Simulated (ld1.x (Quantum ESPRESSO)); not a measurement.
# Antimony: generating and testing a TM potential

Aim: build the potential from the settings below, then test how well it stands in for the atom: other configurations, scattering, ghost states and the plane-wave cutoff that it needs.

Method: ld1.x (Quantum ESPRESSO) 7.5, PBE, scalar-relativistic.

## Step 1: The atom and the settings

Typed settings, in words:

```json
{
  "element": "antimony (Sb, Z = 51)",
  "type": "norm-conserving Troullier–Martins (Kleinman–Bylander form)",
  "frozen core": "[Kr] 4d10",
  "valence charge": "5",
  "reference configuration": "5s2 5p3",
  "partial waves": "5p (bound): rc 2.00 bohr; 5d channel at 0.4 Ry: rc 2.10 bohr; 5s (bound): rc 1.90 bohr",
  "local potential": "the s channel",
  "core correction": "Bessel-smoothed model core inside 1.80 bohr"
}
```

An earlier all-electron run gives the scale for the radii.

All-electron outer shells of the reference configuration (PBE, scalar-relativistic, ld1.x):

```csv
shell,level (eV),outermost node (bohr),outermost maximum (bohr)
4p,-101.79,0.39,0.76
4d,-33.51,0.38,0.84
5s,-12.83,0.95,1.90
5p,-4.83,1.04,2.35
```

## Step 2: Generating the potential

Contents of Sb.in:

```
 &input
   title='Sb', zed=51., rel=1, dft='PBE', iswitch=3,
   config='[Kr] 4d10 5s2 5p3 5d-2',
   nld=3, rlderiv=2.30, eminld=-3.0, emaxld=5.0, deld=0.02
 /
 &inputp
   pseudotype=2, tm=.true., lloc=0,
   nlcc=.true., new_core_ps=.true., rcore=1.80,
   file_pseudopw='Sb.UPF', file_wfcaegen='ae.wfc', file_wfcncgen='nc.wfc', file_beta='beta', file_chi='chi'
 /
3
5P  2  1   3.00   0.00  2.00  2.00  0.0
5D  3  2  -2.00   0.40  2.10  2.10  0.0
5S  1  0   2.00   0.00  1.90  1.90  0.0
 &test
   configts(1)='5s2 5p3'
 /
```

Run with:

```sh
$ ld1.x < Sb.in > Sb.out
```

What the program wrote to Sb.out (without the banner and most projector matrices):

```text
     Program LD1 v.7.5
     --------------------------- All-electron run ----------------------------

     Sb
     scalar relativistic calculation

     atomic number is 51.00
     dft =PBE   lsd =0 sic =0 latt =0  beta=0.20 tr2=1.0E-14
     Exchange-correlation= PBE
                           (   1   4   3   4   0   0   0)
     mesh =1243 r(mesh) =  98.80758 a.u. xmin = -7.00 dx = 0.01250
     1 Ry =  13.60569312 eV, c = 137.03599908

     n l     nl                  e(Ry)          e(Ha)          e(eV)
     1 0     1S 1( 2.00)     -2227.4355     -1113.7177    -30305.8032
     2 0     2S 1( 2.00)      -338.9497      -169.4749     -4611.6462
     2 1     2P 1( 6.00)      -304.2841      -152.1420     -4139.9956
     3 0     3S 1( 2.00)       -66.4523       -33.2262      -904.1302
     3 1     3P 1( 6.00)       -55.1533       -27.5766      -750.3986
     4 0     4S 1( 2.00)       -10.9391        -5.4696      -148.8341
     4 1     4P 1( 6.00)        -7.4812        -3.7406      -101.7871
     3 2     3D 1(10.00)       -37.9157       -18.9579      -515.8696
     4 2     4D 1(10.00)        -2.4628        -1.2314       -33.5079
     5 0     5S 1( 2.00)        -0.9430        -0.4715       -12.8305
     5 1     5P 1( 3.00)        -0.3548        -0.1774        -4.8278

     final scf error:  9.3E-15 reached in  25 iterations

     Etot =  -12962.908074 Ry,   -6481.454037 Ha, -176369.349231 eV

     Ekin =   13558.029935 Ry,    6779.014967 Ha,  184466.394641 eV
     Encl =  -31351.634012 Ry,  -15675.817006 Ha, -426560.711266 eV
     Eh   =    5170.905808 Ry,    2585.452904 Ha,   70353.757593 eV
     Exc  =    -340.209805 Ry,    -170.104902 Ha,   -4628.790199 eV

     normalization and overlap integrals

     s(1S/1S) =  1.000000  <r> =   0.0284  <r2> =    0.0011  r(max) =   0.0184
     s(2S/2S) =  1.000000  <r> =   0.1226  <r2> =    0.0177  r(max) =   0.1034
     s(2P/2P) =  1.000000  <r> =   0.1071  <r2> =    0.0140  r(max) =   0.0826
     s(3S/3S) =  1.000000  <r> =   0.3305  <r2> =    0.1249  r(max) =   0.2991
     s(3P/3P) =  1.000000  <r> =   0.3288  <r2> =    0.1254  r(max) =   0.2918
     s(4S/4S) =  1.000000  <r> =   0.7908  <r2> =    0.7072  r(max) =   0.7266
     s(4P/4P) =  1.000000  <r> =   0.8523  <r2> =    0.8293  r(max) =   0.7639
     s(3D/3D) =  1.000000  <r> =   0.3054  <r2> =    0.1106  r(max) =   0.2449
     s(4D/4D) =  1.000000  <r> =   1.0302  <r2> =    1.2548  r(max) =   0.8442
     s(5S/5S) =  1.000000  <r> =   2.2266  <r2> =    5.6485  r(max) =   1.9025
     s(5P/5P) =  1.000000  <r> =   2.9196  <r2> =    9.9411  r(max) =   2.3530

     ------------------------ End of All-electron run ------------------------

     --------------------- Generating NC pseudopotential ---------------------

      Generating local pot.: lloc=0, matching radius rcloc =   1.9000

      Computing core charge for nlcc:

       r > 1.81 : true rho core
      Core charge pseudized with two Bessel functions
      Integrated core pseudo-charge :  10.24

      Wfc   5P  rcut= 2.000  Using Troullier-Martins method

      Wfc   5D  rcut= 2.103  Using Troullier-Martins method

     ------------------- End of pseudopotential generation -------------------

     [... the all-electron block is printed once more ...]


     Computing logarithmic derivative in   2.30930
     Computing logarithmic derivative in   2.30930
     Computing the partial wave expansion
       no projector for channel:   0
     R is outside the sphere for l=    1 j= 0.00
     R is outside the sphere for l=    2 j= 0.00

     ---------------------- Testing the pseudopotential ----------------------

     Sb
     scalar relativistic calculation

     atomic number is 51.00   valence charge is  5.00
     dft =PBE   lsd =0 sic =0 latt =0  beta=0.20 tr2=1.0E-14
     mesh =1243 r(mesh) =  98.80758 xmin = -7.00 dx = 0.01250

     n l     nl             e AE (Ry)        e PS (Ry)    De AE-PS (Ry)
     1 0     5S   1( 2.00)       -0.94302       -0.94303        0.00000
     2 1     5P   1( 3.00)       -0.35484       -0.35484       -0.00000

     eps = 5.1E-15  iter = 15

     Etot =  -12962.908074 Ry,   -6481.454037 Ha, -176369.349231 eV
     Etotps =   -25.694402 Ry,     -12.847201 Ha,    -349.590152 eV

     Ekin =       3.214518 Ry,       1.607259 Ha,      43.735750 eV
     Encl =     -19.674270 Ry,      -9.837135 Ha,    -267.682078 eV
     Ehrt =       8.563509 Ry,       4.281754 Ha,     116.512469 eV
     Ecxc =     -18.007301 Ry,      -9.003650 Ha,    -245.001810 eV
     (Ecc =     -14.703832 Ry,      -7.351916 Ha,    -200.055825 eV)
     Epseu=       0.209142 Ry,       0.104571 Ha,       2.845517 eV

     ---------------------- End of pseudopotential test ----------------------
```

It took 1.4 s on 1 thread of Neoverse-V1, shared host. (Generation and the later configuration tests together.)

Partial waves on a coarse radial grid (AE all-electron, PS pseudo):

| r (bohr) | 5p AE | 5p PS |
| --- | --- | --- |
| 0.105 | -0.0547 | 0.0023 |
| 0.210 | 0.1690 | 0.0090 |
| 0.315 | 0.1158 | 0.0203 |
| 0.420 | -0.0665 | 0.0360 |
| 0.525 | -0.2166 | 0.0561 |
| 0.630 | -0.2819 | 0.0805 |
| 0.735 | -0.2682 | 0.1093 |
| 0.840 | -0.1998 | 0.1423 |
| 0.945 | -0.1012 | 0.1795 |
| 1.050 | 0.0092 | 0.2209 |
| 1.155 | 0.1191 | 0.2662 |
| 1.260 | 0.2217 | 0.3149 |
| 1.365 | 0.3132 | 0.3661 |
| 1.470 | 0.3922 | 0.4181 |
| 1.575 | 0.4586 | 0.4689 |
| 1.680 | 0.5130 | 0.5159 |
| 1.785 | 0.5562 | 0.5567 |
| 1.890 | 0.5895 | 0.5895 |
| 1.995 | 0.6140 | 0.6140 |
| 2.100 | 0.6306 | 0.6306 |
| 2.205 | 0.6405 | 0.6405 |
| 2.310 | 0.6446 | 0.6446 |
| 2.415 | 0.6438 | 0.6438 |
| 2.520 | 0.6387 | 0.6387 |
| 2.625 | 0.6302 | 0.6302 |
| 2.730 | 0.6189 | 0.6189 |

## Step 3: Configuration tests

Contents of Sb.test.in:

```
 &input
   title='Sb', zed=51., rel=1, dft='PBE', iswitch=2,
   config='[Kr] 4d10 5s2 5p3 5d-2'
 /
 &test
   file_pseudo='Sb.UPF', nconf=8,
   configts(1)='5s2 5p3',
   configts(2)='5s2 5p2',
   configts(3)='5s2 5p1',
   configts(4)='5s2 5p0',
   configts(5)='5s1 5p0',
   configts(6)='5s1 5p3',
   configts(7)='5s2 5p2.5',
   configts(8)='5s2 5p3.3'
 /
```

Run with:

```sh
$ ld1.x < Sb.test.in > Sb.test.out
```

Sb.test.out, the pseudopotential blocks:

```text
     ---------------------- Testing the pseudopotential ----------------------

     Sb
     scalar relativistic calculation

     atomic number is 51.00   valence charge is  5.00
     dft =PBE   lsd =0 sic =0 latt =0  beta=0.20 tr2=1.0E-14
     mesh =1243 r(mesh) =  98.80758 xmin = -7.00 dx = 0.01250

     n l     nl             e AE (Ry)        e PS (Ry)    De AE-PS (Ry)
     1 0     5S   1( 2.00)       -0.94302       -0.94303        0.00000
     2 1     5P   1( 3.00)       -0.35484       -0.35484       -0.00000

     eps = 4.9E-15  iter = 15

     Etot =  -12962.908074 Ry,   -6481.454037 Ha, -176369.349231 eV
     Etotps =   -25.694402 Ry,     -12.847201 Ha,    -349.590152 eV

     Ekin =       3.214518 Ry,       1.607259 Ha,      43.735750 eV
     Encl =     -19.674270 Ry,      -9.837135 Ha,    -267.682078 eV
     Ehrt =       8.563509 Ry,       4.281754 Ha,     116.512469 eV
     Ecxc =     -18.007301 Ry,      -9.003650 Ha,    -245.001810 eV
     (Ecc =     -14.703832 Ry,      -7.351916 Ha,    -200.055825 eV)
     Epseu=       0.209142 Ry,       0.104571 Ha,       2.845517 eV

     ---------------------- End of pseudopotential test ----------------------

     ---------------------- Testing the pseudopotential ----------------------

     Sb
     scalar relativistic calculation

     atomic number is 51.00   valence charge is  5.00
     dft =PBE   lsd =0 sic =0 latt =0  beta=0.20 tr2=1.0E-14
     mesh =1243 r(mesh) =  98.80758 xmin = -7.00 dx = 0.01250

     n l     nl             e AE (Ry)        e PS (Ry)    De AE-PS (Ry)
     1 0     5S   1( 2.00)       -1.51689       -1.51819        0.00129
     2 1     5P   1( 2.00)       -0.88146       -0.88220        0.00074

     eps = 7.2E-15  iter =  9

     Etot =  -12962.296789 Ry,   -6481.148394 Ha, -176361.032276 eV
     Etotps =   -25.082718 Ry,     -12.541359 Ha,    -341.267762 eV
     dEtot_ae =       0.611285 Ry
     dEtot_ps =       0.611684 Ry,   Delta E=      -0.000400 Ry

     Ekin =       2.857614 Ry,       1.428807 Ha,      38.879823 eV
     Encl =     -16.538659 Ry,      -8.269330 Ha,    -225.019925 eV
     Ehrt =       5.966702 Ry,       2.983351 Ha,      81.181116 eV
     Ecxc =     -17.536957 Ry,      -8.768479 Ha,    -238.602458 eV
     (Ecc =     -14.703832 Ry,      -7.351916 Ha,    -200.055825 eV)
     Epseu=       0.168583 Ry,       0.084291 Ha,       2.293683 eV

     ---------------------- End of pseudopotential test ----------------------

     ---------------------- Testing the pseudopotential ----------------------

     Sb
     scalar relativistic calculation

     atomic number is 51.00   valence charge is  5.00
     dft =PBE   lsd =0 sic =0 latt =0  beta=0.20 tr2=1.0E-14
     mesh =1243 r(mesh) =  98.80758 xmin = -7.00 dx = 0.01250

     n l     nl             e AE (Ry)        e PS (Ry)    De AE-PS (Ry)
     1 0     5S   1( 2.00)       -2.16204       -2.16756        0.00551  !
     2 1     5P   1( 1.00)       -1.47592       -1.47974        0.00382

     eps = 3.4E-15  iter =  6

     Etot =  -12961.123165 Ry,   -6480.561582 Ha, -176345.064311 eV
     Etotps =   -23.906800 Ry,     -11.953400 Ha,    -325.268587 eV
     dEtot_ae =       1.784909 Ry
     dEtot_ps =       1.787602 Ry,   Delta E=      -0.002693 Ry

     Ekin =       2.273668 Ry,       1.136834 Ha,      30.934835 eV
     Encl =     -12.930991 Ry,      -6.465496 Ha,    -175.935099 eV
     Ehrt =       3.636212 Ry,       1.818106 Ha,      49.473185 eV
     Ecxc =     -16.984880 Ry,      -8.492440 Ha,    -231.091062 eV
     (Ecc =     -14.703832 Ry,      -7.351916 Ha,    -200.055825 eV)
     Epseu=       0.099190 Ry,       0.049595 Ha,       1.349553 eV

     ---------------------- End of pseudopotential test ----------------------

     ---------------------- Testing the pseudopotential ----------------------

     Sb
     scalar relativistic calculation

     atomic number is 51.00   valence charge is  5.00
     dft =PBE   lsd =0 sic =0 latt =0  beta=0.20 tr2=1.0E-14
     mesh =1243 r(mesh) =  98.80758 xmin = -7.00 dx = 0.01250

     n l     nl             e AE (Ry)        e PS (Ry)    De AE-PS (Ry)
     1 0     5S   1( 2.00)       -2.85948       -2.87415        0.01467  !
     2 1     5P   1( 0.00)       -2.12122       -2.13250        0.01128  !

     eps = 5.4E-15  iter =  9

     Etot =  -12959.328843 Ry,   -6479.664422 Ha, -176320.651321 eV
     Etotps =   -22.104918 Ry,     -11.052459 Ha,    -300.752737 eV
     dEtot_ae =       3.579230 Ry
     dEtot_ps =       3.589484 Ry,   Delta E=      -0.010253 Ry

     Ekin =       1.467649 Ry,       0.733824 Ha,      19.968377 eV
     Encl =      -8.971458 Ry,      -4.485729 Ha,    -122.062900 eV
     Ehrt =       1.775813 Ry,       0.887907 Ha,      24.161168 eV
     Ecxc =     -16.376923 Ry,      -8.188461 Ha,    -222.819382 eV
     (Ecc =     -14.703832 Ry,      -7.351916 Ha,    -200.055825 eV)

     ---------------------- End of pseudopotential test ----------------------

     ---------------------- Testing the pseudopotential ----------------------

     Sb
     scalar relativistic calculation

     atomic number is 51.00   valence charge is  5.00
     dft =PBE   lsd =0 sic =0 latt =0  beta=0.20 tr2=1.0E-14
     mesh =1243 r(mesh) =  98.80758 xmin = -7.00 dx = 0.01250

     n l     nl             e AE (Ry)        e PS (Ry)    De AE-PS (Ry)
     1 0     5S   1( 1.00)       -3.65910       -3.69316        0.03407  !
     2 1     5P   1( 0.00)       -2.86151       -2.88851        0.02700  !

     eps = 4.2E-15  iter =  5

     Etot =  -12956.073328 Ry,   -6478.036664 Ha, -176276.357778 eV
     Etotps =   -18.824962 Ry,      -9.412481 Ha,    -256.126651 eV
     dEtot_ae =       6.834746 Ry
     dEtot_ps =       6.869441 Ry,   Delta E=      -0.034695 Ry

     Ekin =       0.797811 Ry,       0.398906 Ha,      10.854775 eV
     Encl =      -4.526773 Ry,      -2.263387 Ha,     -61.589890 eV
     Ehrt =       0.460754 Ry,       0.230377 Ha,       6.268883 eV
     Ecxc =     -15.556754 Ry,      -7.778377 Ha,    -211.660419 eV
     (Ecc =     -14.703832 Ry,      -7.351916 Ha,    -200.055825 eV)

     ---------------------- End of pseudopotential test ----------------------

     ---------------------- Testing the pseudopotential ----------------------

     Sb
     scalar relativistic calculation

     atomic number is 51.00   valence charge is  5.00
     dft =PBE   lsd =0 sic =0 latt =0  beta=0.20 tr2=1.0E-14
     mesh =1243 r(mesh) =  98.80758 xmin = -7.00 dx = 0.01250

     n l     nl             e AE (Ry)        e PS (Ry)    De AE-PS (Ry)
     1 0     5S   1( 1.00)       -1.57755       -1.58139        0.00384
     2 1     5P   1( 3.00)       -0.92940       -0.93101        0.00160

     eps = 7.4E-15  iter =  9

     Etot =  -12961.654969 Ry,   -6480.827485 Ha, -176352.299875 eV
     Etotps =   -24.439461 Ry,     -12.219730 Ha,    -332.515800 eV
     dEtot_ae =       1.253105 Ry
     dEtot_ps =       1.254942 Ry,   Delta E=      -0.001837 Ry

     Ekin =       3.131387 Ry,       1.565693 Ha,      42.604690 eV
     Encl =     -16.202011 Ry,      -8.101006 Ha,    -220.439591 eV
     Ehrt =       5.751958 Ry,       2.875979 Ha,      78.259382 eV
     Ecxc =     -17.383945 Ry,      -8.691973 Ha,    -236.520624 eV
     (Ecc =     -14.703832 Ry,      -7.351916 Ha,    -200.055825 eV)
     Epseu=       0.263150 Ry,       0.131575 Ha,       3.580342 eV

     ---------------------- End of pseudopotential test ----------------------

     ---------------------- Testing the pseudopotential ----------------------

     Sb
     scalar relativistic calculation

     atomic number is 51.00   valence charge is  5.00
     dft =PBE   lsd =0 sic =0 latt =0  beta=0.20 tr2=1.0E-14
     mesh =1243 r(mesh) =  98.80758 xmin = -7.00 dx = 0.01250

     n l     nl             e AE (Ry)        e PS (Ry)    De AE-PS (Ry)
     1 0     5S   1( 2.00)       -1.21927       -1.21967        0.00039
     2 1     5P   1( 2.50)       -0.60809       -0.60828        0.00019

     eps = 9.9E-15  iter = 13

     Etot =  -12962.668324 Ry,   -6481.334162 Ha, -176366.087274 eV
     Etotps =   -25.454563 Ry,     -12.727281 Ha,    -346.326966 eV
     dEtot_ae =       0.239749 Ry
     dEtot_ps =       0.239840 Ry,   Delta E=      -0.000090 Ry

     Ekin =       3.064960 Ry,       1.532480 Ha,      41.700904 eV
     Encl =     -18.175990 Ry,      -9.087995 Ha,    -247.296943 eV
     Ehrt =       7.248725 Ry,       3.624363 Ha,      98.623931 eV
     Ecxc =     -17.784624 Ry,      -8.892312 Ha,    -241.972137 eV
     (Ecc =     -14.703832 Ry,      -7.351916 Ha,    -200.055825 eV)
     Epseu=       0.192366 Ry,       0.096183 Ha,       2.617278 eV

     ---------------------- End of pseudopotential test ----------------------

     ---------------------- Testing the pseudopotential ----------------------

     Sb
     scalar relativistic calculation

     atomic number is 51.00   valence charge is  5.00
     dft =PBE   lsd =0 sic =0 latt =0  beta=0.20 tr2=1.0E-14
     mesh =1243 r(mesh) =  98.80758 xmin = -7.00 dx = 0.01250

     n l     nl             e AE (Ry)        e PS (Ry)    De AE-PS (Ry)
     1 0     5S   1( 2.00)       -0.79002       -0.78995       -0.00007
     2 1     5P   1( 3.30)       -0.21468       -0.21467       -0.00002

     eps = 2.5E-16  iter = 11

     Etot =  -12962.993236 Ry,   -6481.496618 Ha, -176370.507929 eV
     Etotps =   -25.779577 Ry,     -12.889789 Ha,    -350.749020 eV
     dEtot_ae =      -0.085163 Ry
     dEtot_ps =      -0.085175 Ry,   Delta E=       0.000012 Ry

     Ekin =       3.275876 Ry,       1.637938 Ha,      44.570558 eV
     Encl =     -20.492434 Ry,     -10.246217 Ha,    -278.813769 eV
     Ehrt =       9.347021 Ry,       4.673511 Ha,     127.172704 eV
     Ecxc =     -18.125978 Ry,      -9.062989 Ha,    -246.616489 eV
     (Ecc =     -14.703832 Ry,      -7.351916 Ha,    -200.055825 eV)
     Epseu=       0.215937 Ry,       0.107969 Ha,       2.937977 eV

     ---------------------- End of pseudopotential test ----------------------
```

The tests as a table, with energies relative to 5s2 5p3.

```tsv
valence configuration	charge	ΔE all-electron (eV)	error AE − PS (meV)
5s2 5p2	+1	8.317	-5.4
5s2 5p1	+2	24.285	-37
5s2 5p0	+3	48.698	-139
5s1 5p0	+4	92.991	-472
5s1 5p3	+1	17.049	-25
5s2 5p2.5	+0.5	3.262	-1.2
5s2 5p3.3	-0.3	-1.159	+0.2
```

## Step 4: Logarithmic derivatives

Taken from the files of the generation run. The phase is arctan(r·u′/u) with u = r·R, unwrapped, with energies in Ry. A pole is an energy at which the radial function vanishes at the test radius. The pseudo phase is shifted by a multiple of π to meet the all-electron one at the reference energy. Levels narrower than the energy grid can be missing from the poles. The last column is the largest difference on the grid between −1 and +1 Ry.

```tsv
channel	radius (bohr)	reference (Ry)	poles AE	poles PS	window around the reference with phases within 0.05 rad (Ry)	largest difference near zero (rad)
s	2.31	-0.94	1.20	1.12	below 3.3	0.006
p	2.31	-0.35	2.75	2.57	below 4.7	0.007
d	2.31	0.40	-2.34	4.48	-1.7 to 1.2	0.017
```

Phases (rad) along the scan:

| E (Ry) | d AE | d PS | s AE | s PS |
| --- | --- | --- | --- | --- |
| -3.00 | 1.222 | -1.789 | 1.185 | 1.183 |
| -2.52 | -0.835 | -1.804 | 1.092 | 1.090 |
| -2.04 | -1.729 | -1.823 | 0.914 | 0.911 |
| -1.56 | -1.804 | -1.847 | 0.479 | 0.475 |
| -1.08 | -1.855 | -1.879 | -0.459 | -0.460 |
| -0.60 | -1.910 | -1.922 | -1.092 | -1.093 |
| -0.12 | -1.982 | -1.987 | -1.339 | -1.341 |
| 0.36 | -2.094 | -2.094 | -1.459 | -1.463 |
| 0.84 | -2.291 | -2.300 | -1.531 | -1.537 |
| 1.32 | -2.700 | -2.781 | -1.583 | -1.591 |
| 1.80 | -3.433 | -3.649 | -1.624 | -1.636 |
| 2.28 | -4.029 | -4.206 | -1.660 | -1.679 |
| 2.76 | -4.317 | -4.443 | -1.696 | -1.724 |
| 3.24 | -4.465 | -4.564 | -1.734 | -1.779 |
| 3.72 | -4.553 | -4.637 | -1.780 | -1.856 |
| 4.20 | -4.613 | -4.688 | -1.838 | -1.985 |
| 4.68 | -4.657 | -4.728 | -1.922 | -2.269 |

## Step 5: Plane-wave convergence, by spherical Bessel functions

This step uses the generator's waves and projectors in a separate script. Basis: spherical Bessel functions vanishing at 20 bohr, q² up to the cutoff; potential fixed at the reference.

All-electron valence levels (Ry): 5p -0.3548, 5s -0.9430. The lowest levels of each channel (Ry) by cutoff; the last column sums, over occupied levels, occupation times the distance from the level at 400 Ry. A positive value at high cutoff is not a bound level.

| cutoff (Ry) | p #1 | d #1 | s #1 | f #1 | Σ f·Δε (mRy) |
| --- | --- | --- | --- | --- | --- |
| 8 | -0.3455 | 0.0406 | -0.9129 | 0.1093 | 88.2 |
| 10 | -0.3501 | 0.0402 | -0.9292 | 0.1093 | 41.9 |
| 15 | -0.3538 | 0.0337 | -0.9338 | 0.1093 | 21.6 |
| 18 | -0.3538 | -0.0225 | -0.9353 | 0.1093 | 18.6 |
| 25 | -0.3544 | -2.1412 | -0.9400 | 0.1093 | 7.4 |
| 30 | -0.3547 | -5.5452 | -0.9421 | 0.1093 | 2.2 |
| 35 | -0.3548 | -7.9193 | -0.9427 | 0.1093 | 0.9 |
| 40 | -0.3548 | -9.1593 | -0.9427 | 0.1093 | 0.9 |
| 45 | -0.3548 | -9.6035 | -0.9428 | 0.1093 | 0.7 |
| 400 | -0.3548 | -10.5798 | -0.9430 | 0.1093 | 0.0 |

The sum stays within 10 mRy from 25 Ry and within 1 mRy from 35 Ry. The sum leaves out empty levels, which can need more. Ghost test: ghost state, bound below the all-electron valence or empty levels of the same l: d at -143.9 eV.

## Step 6: Results

| quantity | value |
| --- | --- |
| cutoffs for 10 and 1 mRy, occupied levels | 25 Ry and 35 Ry |
| bound ghosts | d at -143.95 eV |
| largest test error (AE − PS) | -472 meV, for 5s1 5p0 |
| largest phase difference near zero energy, channels read | 0.017 rad |

In words: A bound ghost (d) makes it unfit for use: electrons can fall into a state that the atom doesn't have. By total energies transferability is poor: the largest error is 472 meV on 93.0 eV, for 5s1 5p0. That test lies far up in energy; among those under 40 eV, nearer to bonding, the largest error is 37 meV. By its cutoff, 25 Ry for the looser tolerance, it is soft on the atom at that tolerance. The slowest occupied level is 5s: taken alone it needs 30 Ry to come within 1 mRy, against 21 Ry for 5p. Near zero energy the phases of the channels with partial waves agree within 0.017 rad. These are tests on the free atom; a crystal test is still owed.
